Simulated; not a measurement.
# Te2Pb: how the settings move a single-point run

Question: which choices in the input matter for Te2Pb? The cell is built on a prototype (3R-MoS2 type) and needn't be the phase found in nature.

Program: an electronic-structure code. Level of theory: reference: DFT, PBE, plane waves, PAW. These are calculated values, not measurements.

3 further runs of the same task are left out: 3 that didn't finish.

## 1. The system as given

The structure is trigonal, space group R3m (No. 160). The conventional cell has a = 4.336 Å, b = 4.336 Å, c = 18.305 Å, α = 90.00°, β = 90.00°, γ = 120.00°. Pb (site symmetry 3m) has 6 Te at 3.16 to 3.20 Å as nearest neighbours. Te (site symmetry 3m) is surrounded by 3 Pb at 3.20 Å and 3 Te at 3.33 Å. Te (site symmetry 3m) has 3 Pb at 3.16 Å and 3 Te at 3.33 Å as nearest neighbours.

As a file:

```
Pb Te
1.0
     2.16819    1.25180    6.10155
    -2.16819    1.25180    6.10155
     0.00000   -2.50361    6.10155
Pb Te
1 2
Direct
  0.99875 0.99875 0.99875
  0.44080 0.44080 0.44080
  0.22712 0.22712 0.22712
```

## 2. Reference

Input file input.yaml:

```yaml
crystal:
  lattice:
    - [2.1681873335, 1.2518035407, 6.1015454468]
    - [-2.1681873335, 1.2518035407, 6.1015454468]
    - [0.0, -2.5036070813, 6.1015454468]
  atoms:
    - { symbol: Pb, position: [-0.001252415, -0.001252415, -0.001252415] }
    - { symbol: Te, position: [0.4407994909, 0.4407994909, 0.4407994909] }
    - { symbol: Te, position: [0.2271195908, 0.2271195908, 0.2271195908] }
kpoints:
  mp_grid: { grid: [6, 6, 6] }
hamiltonian:
  xc: pbe
scf:
  occupations: { method: fermi_dirac, width: 0.02 }
  n_extra_bands: 4
output:
  forces: true
  stress: true
  eigenvalues: true
  write_density: true
  write_potential: true
  elf: true
  volumetric_format: npy
```

Command:

```console
> dft run input.yaml --threads 4 --pin off --max-ram 3686MiB --backend cpu --events-out ev --progress --plain --runs-dir out
```

Output, shortened:

```text
Warning: RAYON_NUM_THREADS=4 ignored (pool sized by the plan → 4); use --threads N
[...]
scf.n_extra_bands = 4 over 23 filled bands (N_el = 46.0): the run solves 27 bands
[...]
Pseudopotentials: kind: paw
Pseudopotential: Pb, paw, valence charge 14, recommended cutoff 420 eV (normal), Pb.paw
Pseudopotential: Te, paw, valence charge 16, recommended cutoff 420 eV (normal), Te.paw
Functional definition: PBE
[...]
Crystal: 3 atoms, lattice volume = 99.363 Å³
Basis set: ecut = 420 eV, 1941 PW (Γ), FFT grids on a1−a2, a2, −a2+a3, exchange–correlation on 60×90×60 points (8 copies of the dense FFT grid, shifted against one another)
Bands: 27, of which v1, the nominal top of the filled ones, is band 23 counted from 1 (22 counted from 0)
Symmetry: 6 space group operations
Space group: R3m (ITA 160), of the structure as read, at distance tolerance 4.6e-5 Å
k-points: 32 of 216 (time reversal used)
[...]
SCF iter   1: F=—  HF=-25866.345399 eV  |F-HF|=—  |Δ(HF+E_count)|=         —  Δρ=1.80e-3  dr2=7.19e-3  ethr=1.77e-3  ⟨swp⟩=7.6  Hψ=4045  notcnv=0
[...]
SCF iter   6: F=-25866.342005 eV  HF=-25866.342005 eV  |F-HF|=3.75e-8  |Δ(HF+E_count)|=   3.60e-7  Δρ=6.43e-6  dr2=2.89e-8  ethr=2.17e-10  ⟨swp⟩=9.3  Hψ=6977  notcnv=0
[...]
SCF converged after 6 iterations
Free energy (F): -25866.342005 eV
[...]
E sigma→0 (E₀):  -25866.340693 eV
Entropy (-TS):   -0.002625 eV (-0.875 meV/atom)
Fermi energy:    8.981762 eV
[...]
--- Forces (eV/Å), atoms counted from 1 ---
  atom   1  Pb     0.00000000     0.00000000     0.03050226
  atom   2  Te     0.00000000     0.00000000     0.10601484
  atom   3  Te     0.00000000    -0.00000000    -0.13652218
[...]
--- Stress (GPa, compression-positive) ---
        1.649712       0.000000       0.000000
        0.000000       1.649712      -0.000000
       -0.000000      -0.000000       1.483962
  P = ⅓ Tr σ = 1.5945 GPa (15.945 kbar)
--- Band table (eV; the first three rows and the last of 32) ---
  k-point 0: bands = ["-27.8817", "-27.8638", "-27.8638", "-27.8106", "-27.8106", "-27.7807", "-27.7653", "-27.7653", "-27.7301", "-27.7301", "-7.7656", "-7.7656", "-7.7426", "-7.7426", "-7.7420", "-3.6855", "-1.0803", "1.1020", "7.4169", "7.7720", "7.7720", "8.3439", "8.3439", "8.3632", [...]
[...]
```

Run time: 6.9 s. Hardware: 4 threads of an x86-64 CPU, shared host; peak memory 0.44 GiB.

## 3. Variant: mp_grid.grid [8, 8, 1]

input.yaml: that of step 2 with these lines changed.

```diff
@@ -10,3 +10,3 @@
 kpoints:
-  mp_grid: { grid: [6, 6, 6] }
+  mp_grid: { grid: [8, 8, 1] }
 hamiltonian:
@@ -20,5 +20 @@
   eigenvalues: true
-  write_density: true
-  write_potential: true
-  elf: true
-  volumetric_format: npy
```

Command:

```console
> dft run input.yaml --threads 4 --pin off --max-ram 3686MiB --backend cpu --events-out ev --progress --plain --runs-dir out
```

Output, shortened:

```text
Warning: crystal.symmetry: narrowed to the stabiliser of the k-point mesh — unitary ops 6 → 2; excluded 4 operations that carry a point of the 8×8×1 mesh (shift [0, 0, 0]) off the mesh (the run samples exactly the mesh kpoints.mp_grid names, as under crystal.symmetry.detect: false, and [...]
Warning: RAYON_NUM_THREADS=4 ignored (pool sized by the plan → 4); use --threads N
[...]
scf.n_extra_bands = 4 over 23 filled bands (N_el = 46.0): the run solves 27 bands
[...]
Pseudopotentials: kind: paw
Pseudopotential: Pb, paw, valence charge 14, recommended cutoff 420 eV (normal), Pb.paw
Pseudopotential: Te, paw, valence charge 16, recommended cutoff 420 eV (normal), Te.paw
Functional definition: PBE
[...]
Crystal: 3 atoms, lattice volume = 99.363 Å³
Basis set: ecut = 420 eV, 1941 PW (Γ), FFT grids on a1−a3, a2−a3, a3, exchange–correlation on 60×60×90 points (8 copies of the dense FFT grid, shifted against one another)
Bands: 27, of which v1, the nominal top of the filled ones, is band 23 counted from 1 (22 counted from 0)
Symmetry: 2 space group operations
k-points: 21 of 64 (time reversal used)
[...]
SCF iter   1: F=—  HF=-25866.727337 eV  |F-HF|=—  |Δ(HF+E_count)|=         —  Δρ=5.58e-3  dr2=4.17e-2  ethr=1.77e-3  ⟨swp⟩=7.8  Hψ=2689  notcnv=0
[...]
SCF iter   9: F=-25866.712869 eV  HF=-25866.712869 eV  |F-HF|=3.59e-8  |Δ(HF+E_count)|=   7.61e-8  Δρ=6.46e-6  dr2=5.89e-8  ethr=2.17e-10  ⟨swp⟩=3.4  Hψ=2348  notcnv=0
[...]
SCF converged after 9 iterations
Free energy (F): -25866.712869 eV
[...]
E sigma→0 (E₀):  -25866.710123 eV
Entropy (-TS):   -0.005492 eV (-1.831 meV/atom)
Fermi energy:    9.325635 eV
[...]
--- Forces (eV/Å), atoms counted from 1 ---
  atom   1  Pb     0.00000000    -0.13750872     0.09386910
  atom   2  Te     0.00000000     0.42057655    -0.02289062
  atom   3  Te     0.00000000    -0.28308222    -0.07097237
[...]
--- Stress (GPa, compression-positive) ---
        3.381819       0.000000       0.000000
        0.000000       1.730806       3.130810
        0.000000       3.130809      -4.541129
  P = ⅓ Tr σ = 0.1905 GPa (1.905 kbar)
--- Band table (eV; the first three rows and the last of 21) ---
[... band rows left out ...]
[...]
```

Wall time 4.4 s (4 threads of an x86-64 CPU, shared host); peak memory 0.41 GiB.

Changing the k-point mesh moves the energy by -123.6 meV/atom, and the pressure goes from 1.6 to 0.2 GPa and the largest force goes from 0.14 to 0.42 eV/Å. The energy is not variational in the mesh, so the sign tells nothing.

## 4. Changed: occupations.method tetrahedron, width left out

input.yaml: that of step 2 with these lines changed.

```diff
@@ -14,3 +14,3 @@
 scf:
-  occupations: { method: fermi_dirac, width: 0.02 }
+  occupations: { method: tetrahedron }
   n_extra_bands: 4
@@ -20,5 +20 @@
   eigenvalues: true
-  write_density: true
-  write_potential: true
-  elf: true
-  volumetric_format: npy
```

Command:

```console
> dft run input.yaml --threads 4 --pin off --max-ram 3686MiB --backend cpu --events-out ev --progress --plain --runs-dir out
```

Output, shortened:

```text
Warning: output.forces, output.stress, relax.cell or npt_langevin: where a Kohn–Sham band that disperses or a degenerate level is filled in part under the method tetrahedron, the forces or the stress that this run publishes need not agree with its energy (scf.occupations.method in the [...]
Warning: RAYON_NUM_THREADS=4 ignored (pool sized by the plan → 4); use --threads N
[...]
scf.n_extra_bands = 4 over 23 filled bands (N_el = 46.0): the run solves 27 bands
[...]
Pseudopotentials: kind: paw
Pseudopotential: Pb, paw, valence charge 14, recommended cutoff 420 eV (normal), Pb.paw
Pseudopotential: Te, paw, valence charge 16, recommended cutoff 420 eV (normal), Te.paw
Functional definition: PBE
[...]
Crystal: 3 atoms, lattice volume = 99.363 Å³
Basis set: ecut = 420 eV, 1941 PW (Γ), FFT grids on a1−a3, a2−a3, a3, exchange–correlation on 60×60×90 points (8 copies of the dense FFT grid, shifted against one another)
Bands: 27, of which v1, the nominal top of the filled ones, is band 23 counted from 1 (22 counted from 0)
[...]
SCF iter   8: F=-25866.336243 eV  HF=-25866.336243 eV  |F-HF|=4.33e-10  |Δ(HF+E_count)|=   1.27e-7  Δρ=3.30e-6  dr2=1.83e-8  ethr=2.17e-10  ⟨swp⟩=5.0  Hψ=3050  notcnv=0
[...]
SCF converged after 8 iterations
Stability not checked: this state was not tested for a lower state beside it, because cold or Methfessel-Paxton smearing, or corrected tetrahedra, fill the levels in a way that the test cannot read (fill_not_monotonic; see scf.lower_state_search)
Free energy (F): -25866.336243 eV
[...]
E sigma→0 (E₀):  -25866.336243 eV
Entropy (-TS):   -0.000826 eV (-0.275 meV/atom)
Fermi energy:    8.989000 eV
[...]
--- Forces (eV/Å), atoms counted from 1 ---
  atom   1  Pb     0.00000000     0.00000000     0.00122279
  atom   2  Te     0.00000000     0.00000000     0.03582794
  atom   3  Te     0.00000000    -0.00000000    -0.03704235
[...]
--- Stress (GPa, compression-positive) ---
        1.570488       0.000000       0.000000
        0.000000       1.570488      -0.000000
        0.000000      -0.000000       1.550830
  P = ⅓ Tr σ = 1.5639 GPa (15.639 kbar)
--- Band table (eV; the first three rows and the last of 32) ---
[... band rows left out ...]
[...]
```

Run time: 4.9 s. Hardware: 4 threads of an x86-64 CPU, shared host; peak memory 0.42 GiB.

Changing the smearing moves the energy by +1.5 meV/atom (σ→0 values), and the largest force goes from 0.14 to 0.04 eV/Å.

## 5. Changing settings: preconditioner none

input.yaml: that of step 2 with these lines changed.

```diff
@@ -16,2 +16,3 @@
   n_extra_bands: 4
+  mixing: { preconditioner: none }
 output:
@@ -20,5 +21 @@
   eigenvalues: true
-  write_density: true
-  write_potential: true
-  elf: true
-  volumetric_format: npy
```

Command:

```console
> dft run input.yaml --threads 4 --pin off --max-ram 3686MiB --backend cpu --events-out ev --progress --plain --runs-dir out
```

Output, shortened:

```text
Warning: RAYON_NUM_THREADS=4 ignored (pool sized by the plan → 4); use --threads N
[...]
scf.n_extra_bands = 4 over 23 filled bands (N_el = 46.0): the run solves 27 bands
[...]
Pseudopotentials: kind: paw
Pseudopotential: Pb, paw, valence charge 14, recommended cutoff 420 eV (normal), Pb.paw
Pseudopotential: Te, paw, valence charge 16, recommended cutoff 420 eV (normal), Te.paw
Functional definition: PBE
[...]
Crystal: 3 atoms, lattice volume = 99.363 Å³
Basis set: ecut = 420 eV, 1941 PW (Γ), FFT grids on a1−a3, a2−a3, a3, exchange–correlation on 60×60×90 points (8 copies of the dense FFT grid, shifted against one another)
Bands: 27, of which v1, the nominal top of the filled ones, is band 23 counted from 1 (22 counted from 0)
Symmetry: 6 space group operations
Space group: R3m (ITA 160), of the structure as read, at distance tolerance 4.6e-5 Å
k-points: 32 of 216 (time reversal used)
[...]
SCF iter   1: F=—  HF=-25866.345466 eV  |F-HF|=—  |Δ(HF+E_count)|=         —  Δρ=1.80e-3  dr2=7.20e-3  ethr=1.77e-3  ⟨swp⟩=7.6  Hψ=4048  notcnv=0
[...]
SCF iter   7: F=-25866.342005 eV  HF=-25866.342005 eV  |F-HF|=4.31e-8  |Δ(HF+E_count)|=   4.25e-7  Δρ=7.18e-6  dr2=3.80e-8  ethr=2.17e-10  ⟨swp⟩=5.7  Hψ=4526  notcnv=0
[...]
SCF converged after 7 iterations
Free energy (F): -25866.342005 eV
[...]
E sigma→0 (E₀):  -25866.340693 eV
Entropy (-TS):   -0.002625 eV (-0.875 meV/atom)
Fermi energy:    8.981777 eV
[...]
--- Forces (eV/Å), atoms counted from 1 ---
  atom   1  Pb    -0.00000000     0.00000000     0.03048199
  atom   2  Te    -0.00000000     0.00000000     0.10604217
  atom   3  Te     0.00000000    -0.00000000    -0.13652104
[...]
--- Stress (GPa, compression-positive) ---
        1.649679       0.000000      -0.000000
        0.000000       1.649679      -0.000000
       -0.000000      -0.000000       1.483937
  P = ⅓ Tr σ = 1.5944 GPa (15.944 kbar)
--- Band table (eV; the first three rows and the last of 32) ---
[... band rows left out ...]
[...]
```

Wall time 4.8 s (4 threads of an x86-64 CPU, shared host); peak memory 0.41 GiB.

With the changed mixing the energy agrees within 0.5 meV/atom.

## 6. Changed: n_extra_bands 24

input.yaml: that of step 2 with these lines changed.

```diff
@@ -15,3 +15,3 @@
   occupations: { method: fermi_dirac, width: 0.02 }
-  n_extra_bands: 4
+  n_extra_bands: 24
 output:
@@ -20,5 +20 @@
   eigenvalues: true
-  write_density: true
-  write_potential: true
-  elf: true
-  volumetric_format: npy
```

Command:

```console
> dft run input.yaml --threads 4 --pin off --max-ram 3686MiB --backend cpu --events-out ev --progress --plain --runs-dir out
```

Output, shortened:

```text
Warning: RAYON_NUM_THREADS=4 ignored (pool sized by the plan → 4); use --threads N
[...]
scf.n_extra_bands = 24 over 23 filled bands (N_el = 46.0): the run solves 47 bands
[...]
Pseudopotentials: kind: paw
Pseudopotential: Pb, paw, valence charge 14, recommended cutoff 420 eV (normal), Pb.paw
Pseudopotential: Te, paw, valence charge 16, recommended cutoff 420 eV (normal), Te.paw
Functional definition: PBE
[...]
Crystal: 3 atoms, lattice volume = 99.363 Å³
Basis set: ecut = 420 eV, 1941 PW (Γ), FFT grids on a1−a3, a2−a3, a3, exchange–correlation on 60×60×90 points (8 copies of the dense FFT grid, shifted against one another)
Bands: 47, of which v1, the nominal top of the filled ones, is band 23 counted from 1 (22 counted from 0)
Symmetry: 6 space group operations
Space group: R3m (ITA 160), of the structure as read, at distance tolerance 4.6e-5 Å
k-points: 32 of 216 (time reversal used)
[...]
SCF iter   1: F=—  HF=-25866.344502 eV  |F-HF|=—  |Δ(HF+E_count)|=         —  Δρ=1.79e-3  dr2=7.19e-3  ethr=1.77e-3  ⟨swp⟩=6.5  Hψ=7383  notcnv=0  defer=425
[...]
SCF iter   6: F=-25866.342005 eV  HF=-25866.342005 eV  |F-HF|=2.77e-8  |Δ(HF+E_count)|=   2.40e-7  Δρ=5.91e-6  dr2=2.67e-8  ethr=2.17e-10  ⟨swp⟩=13.3  Hψ=11034  notcnv=0
[...]
SCF converged after 6 iterations
Free energy (F): -25866.342005 eV
[...]
E sigma→0 (E₀):  -25866.340693 eV
Entropy (-TS):   -0.002625 eV (-0.875 meV/atom)
Fermi energy:    8.981755 eV
[...]
--- Forces (eV/Å), atoms counted from 1 ---
  atom   1  Pb     0.00000000     0.00000000     0.03050386
  atom   2  Te     0.00000000     0.00000000     0.10602379
  atom   3  Te    -0.00000000    -0.00000000    -0.13652022
[...]
--- Stress (GPa, compression-positive) ---
        1.649689       0.000000       0.000000
        0.000000       1.649689      -0.000000
       -0.000000      -0.000000       1.483929
  P = ⅓ Tr σ = 1.5944 GPa (15.944 kbar)
--- Band table (eV; the first three rows and the last of 32) ---
[...]
```

It took 6.6 s on 4 threads of an x86-64 CPU, shared host; peak memory 0.48 GiB.

Energy and cycle count are those of the reference, so the change (band count) left the result and the number of cycles as they were.

## 7. Changed: occupations.method gaussian, occupations.width 0.001

input.yaml: that of step 2 with these lines changed.

```diff
@@ -14,3 +14,3 @@
 scf:
-  occupations: { method: fermi_dirac, width: 0.02 }
+  occupations: { method: gaussian, width: 0.001 }
   n_extra_bands: 4
@@ -20,5 +20 @@
   eigenvalues: true
-  write_density: true
-  write_potential: true
-  elf: true
-  volumetric_format: npy
```

Command:

```console
> dft run input.yaml --threads 4 --pin off --max-ram 3686MiB --backend cpu --events-out ev --progress --plain --runs-dir out
```

Output, shortened:

```text
Warning: RAYON_NUM_THREADS=4 ignored (pool sized by the plan → 4); use --threads N
[...]
scf.n_extra_bands = 4 over 23 filled bands (N_el = 46.0): the run solves 27 bands
[...]
Pseudopotentials: kind: paw
Pseudopotential: Pb, paw, valence charge 14, recommended cutoff 420 eV (normal), Pb.paw
Pseudopotential: Te, paw, valence charge 16, recommended cutoff 420 eV (normal), Te.paw
Functional definition: PBE
[...]
Crystal: 3 atoms, lattice volume = 99.363 Å³
Basis set: ecut = 420 eV, 1941 PW (Γ), FFT grids on a1−a3, a2−a3, a3, exchange–correlation on 60×60×90 points (8 copies of the dense FFT grid, shifted against one another)
Bands: 27, of which v1, the nominal top of the filled ones, is band 23 counted from 1 (22 counted from 0)
Symmetry: 6 space group operations
Space group: R3m (ITA 160), of the structure as read, at distance tolerance 4.6e-5 Å
k-points: 32 of 216 (time reversal used)
[...]
SCF iter   1: F=—  HF=-25866.344004 eV  |F-HF|=—  |Δ(HF+E_count)|=         —  Δρ=1.79e-3  dr2=7.09e-3  ethr=1.77e-3  ⟨swp⟩=7.7  Hψ=4062  notcnv=0
[...]
SCF iter  14: F=-25866.340575 eV  HF=-25866.340575 eV  |F-HF|=9.60e-10  |Δ(HF+E_count)|=   4.45e-8  Δρ=3.15e-6  dr2=1.14e-8  ethr=2.17e-10  ⟨swp⟩=5.9  Hψ=2980  notcnv=0
[...]
SCF converged after 14 iterations
Free energy (F): -25866.340575 eV
[...]
E sigma→0 (E₀):  -25866.340565 eV
Entropy (-TS):   -0.000020 eV (-0.007 meV/atom)
Fermi energy:    8.999586 eV
[...]
--- Forces (eV/Å), atoms counted from 1 ---
  atom   1  Pb     0.00000000     0.00000000     0.02724029
  atom   2  Te     0.00000000     0.00000000     0.10483155
  atom   3  Te    -0.00000000    -0.00000000    -0.13205126
[...]
--- Stress (GPa, compression-positive) ---
        1.680980       0.000000       0.000000
        0.000000       1.680980      -0.000000
        0.000000      -0.000000       1.397631
  P = ⅓ Tr σ = 1.5865 GPa (15.865 kbar)
--- Band table (eV; the first three rows and the last of 32) ---
[... band rows left out ...]
[...]
```

It took 6.4 s on 4 threads of an x86-64 CPU, shared host; peak memory 0.43 GiB.

Changing the smearing leaves the energy as it was (0.0 meV/atom).

## 8. Variant: mp_grid.shift [0.5, 0.5, 0.5]

input.yaml: that of step 2 with these lines changed.

```diff
@@ -10,3 +10,3 @@
 kpoints:
-  mp_grid: { grid: [6, 6, 6] }
+  mp_grid: { grid: [6, 6, 6], shift: [0.5, 0.5, 0.5] }
 hamiltonian:
@@ -20,5 +20 @@
   eigenvalues: true
-  write_density: true
-  write_potential: true
-  elf: true
-  volumetric_format: npy
```

Command:

```console
> dft run input.yaml --threads 4 --pin off --max-ram 3686MiB --backend cpu --events-out ev --progress --plain --runs-dir out
```

Output, shortened:

```text
Warning: RAYON_NUM_THREADS=4 ignored (pool sized by the plan → 4); use --threads N
[...]
scf.n_extra_bands = 4 over 23 filled bands (N_el = 46.0): the run solves 27 bands
[...]
Pseudopotentials: kind: paw
Pseudopotential: Pb, paw, valence charge 14, recommended cutoff 420 eV (normal), Pb.paw
Pseudopotential: Te, paw, valence charge 16, recommended cutoff 420 eV (normal), Te.paw
Functional definition: PBE
[...]
Crystal: 3 atoms, lattice volume = 99.363 Å³
Basis set: ecut = 420 eV, 1941 PW (Γ), FFT grids on a1−a3, a2−a3, a3, exchange–correlation on 60×60×90 points (8 copies of the dense FFT grid, shifted against one another)
Bands: 27, of which v1, the nominal top of the filled ones, is band 23 counted from 1 (22 counted from 0)
Symmetry: 6 space group operations
Space group: R3m (ITA 160), of the structure as read, at distance tolerance 4.6e-5 Å
k-points: 28 of 216 (time reversal used)
[...]
SCF iter   1: F=—  HF=-25866.349435 eV  |F-HF|=—  |Δ(HF+E_count)|=         —  Δρ=2.04e-3  dr2=7.78e-3  ethr=1.77e-3  ⟨swp⟩=7.5  Hψ=3521  notcnv=0
[...]
SCF iter   7: F=-25866.346000 eV  HF=-25866.346000 eV  |F-HF|=1.85e-8  |Δ(HF+E_count)|=   9.65e-7  Δρ=1.07e-5  dr2=9.80e-8  ethr=2.17e-10  ⟨swp⟩=5.8  Hψ=3998  notcnv=0
[...]
SCF converged after 7 iterations
Free energy (F): -25866.346000 eV
[...]
E sigma→0 (E₀):  -25866.343134 eV
Entropy (-TS):   -0.005732 eV (-1.911 meV/atom)
Fermi energy:    9.075416 eV
[...]
--- Forces (eV/Å), atoms counted from 1 ---
  atom   1  Pb     0.00000000     0.00000000     0.00063702
  atom   2  Te     0.00000000     0.00000000     0.03804188
  atom   3  Te     0.00000000    -0.00000000    -0.03869534
[...]
--- Stress (GPa, compression-positive) ---
        1.724731       0.000000       0.000000
        0.000000       1.724731      -0.000000
        0.000000      -0.000000       1.155419
  P = ⅓ Tr σ = 1.5350 GPa (15.350 kbar)
--- Band table (eV; the first three rows and the last of 28) ---
[... band rows left out ...]
[...]
```

Run time: 4.4 s. Hardware: 4 threads of an x86-64 CPU, shared host; peak memory 0.42 GiB.

Changing the k-point mesh moves the energy by -1.3 meV/atom, and the largest force goes from 0.14 to 0.04 eV/Å. The energy is not variational in the mesh, so the sign tells nothing.

## 9. Side by side

| run | ending | energy change | pressure (GPa) | gap (eV) | force (eV/Å) | cycles | time |
| --- | --- | --- | --- | --- | --- | --- | --- |
| reference | converged | 0 | 1.6 | 0.00 | 0.14 | 6 | 6.9 s |
| 1: mp_grid.grid [8, 8, 1] | converged | -123.6 meV/atom | 0.2 | 0.00 | 0.42 | 9 | 4.4 s |
| 2: occupations.method tetrahedron, width left out | converged | +1.5 meV/atom (σ→0) | 1.6 | 0.00 | 0.04 | 8 | 4.9 s |
| 3: preconditioner none | converged | 0.0 meV/atom | 1.6 | 0.00 | 0.14 | 7 | 4.8 s |
| 4: n_extra_bands 24 | converged | 0.0 meV/atom | 1.6 | 0.00 | 0.14 | 6 | 6.6 s |
| 5: occupations.method gaussian, occupations.width 0.001 | converged | 0.0 meV/atom (σ→0) | 1.6 | 0.00 | 0.13 | 14 | 6.4 s |
| 6: mp_grid.shift [0.5, 0.5, 0.5] | converged | -1.3 meV/atom | 1.5 | 0.00 | 0.04 | 7 | 4.4 s |

Times don't compare one to one where runs were asked for different outputs or read a saved state (see the inputs); cycles may leave out searches for a lower state.

Residual by cycle in the longest SCF loop of each run; runs are numbered as in the table. The quantity is the density residual dr2, in eV.

```
cycle  reference    run 1    run 2    run 3    run 4    run 5    run 6
    1    0.00719   0.0417  0.00519   0.0072  0.00719  0.00709  0.00778
    2     6.4e-4  0.00891  0.00208  0.00584   6.2e-4  0.00516   0.0024
    3     2.3e-4  0.00193   1.5e-4   2.9e-4   1.9e-4  0.00496  0.00138
    5     1.5e-6   9.8e-5   6.1e-6   5.5e-6   1.0e-6  0.00304   3.4e-5
    6     2.9e-8   1.9e-5   1.0e-6   5.5e-6   2.7e-8   9.4e-4   1.3e-6
    7          -   4.9e-6   1.4e-7   3.8e-8        -   1.8e-4   9.8e-8
    8          -   7.8e-7   1.8e-8        -        -   1.1e-4        -
    9          -   5.9e-8        -        -        -   9.1e-5        -
   10          -        -        -        -        -   4.3e-5        -
   12          -        -        -        -        -   7.5e-7        -
   13          -        -        -        -        -   1.1e-7        -
   14          -        -        -        -        -   1.1e-8        -
```

